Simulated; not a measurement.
# AlSiH₃BrOF: geometry optimisation

Computed with an electronic-structure code. Level: RKS wB97X-V/def2-SVP.

## (1) The starting structure

SMILES `[F][Al]([Br])[O][SiH3]`, 8 atoms, charge 0, spin multiplicity 1.

Atoms are counted from 1 here; the program's logs count them from 0.

Bond lengths: F1–Al2 1.667 Å, Al2–Br3 2.240 Å, Al2–O4 1.687 Å, O4–Si5 1.667 Å, Si5–H6 1.504 Å, Si5–H7 1.504 Å, Si5–H8 1.505 Å. Angles: F1–Al2–Br3 118.7°, F1–Al2–O4 119.4°, Br3–Al2–O4 122.0°, Al2–O4–Si5 174.0°, O4–Si5–H6 109.6°, O4–Si5–H7 109.6°, O4–Si5–H8 110.1°, H6–Si5–H7 109.3°, H6–Si5–H8 109.1°, H7–Si5–H8 109.2°.

As a file:

```xyz
8

F    -2.22327   -0.87164    1.95074
Al   -0.94274    0.11732    1.54897
Br   -0.33609    1.72617    2.98496
O    -0.14330   -0.11878    0.08261
Si    0.73405   -0.20636   -1.33187
H    -0.20157   -0.36760   -2.49780
H     1.66439   -1.38636   -1.27484
H     1.54052    1.04995   -1.51846
```

## (2) Relaxation

File input.yaml:

```yaml
crystal:
  periodic: [false, false, false]
  atoms:
    - { symbol: F, position_ang: [-2.223268, -0.871641, 1.95074] }
    - { symbol: Al, position_ang: [-0.942738, 0.117319, 1.548968] }
    - { symbol: Br, position_ang: [-0.336089, 1.726166, 2.984956] }
    - { symbol: O, position_ang: [-0.143299, -0.118775, 0.082609] }
    - { symbol: Si, position_ang: [0.734047, -0.206357, -1.331867] }
    - { symbol: H, position_ang: [-0.201566, -0.367599, -2.4978] }
    - { symbol: H, position_ang: [1.66439, -1.386363, -1.274843] }
    - { symbol: H, position_ang: [1.540523, 1.04995, -1.518462] }
basis:
  gaussian: { orbitals: def2-SVP }
hamiltonian:
  xc: { name: wB97X-V }
output:
  forces: true
relax:
  f_tol: 0.003
  max_steps: 120
```

Launch:

```sh
dft run input.yaml --threads 1 --pin off --max-ram 2560MiB --backend cpu --events-out ev --progress --plain --runs-dir out
```

What time and memory should one allow on 1 thread of Arm Neoverse V1, shared host?

About 4 min, with a peak of 0.39 GiB.
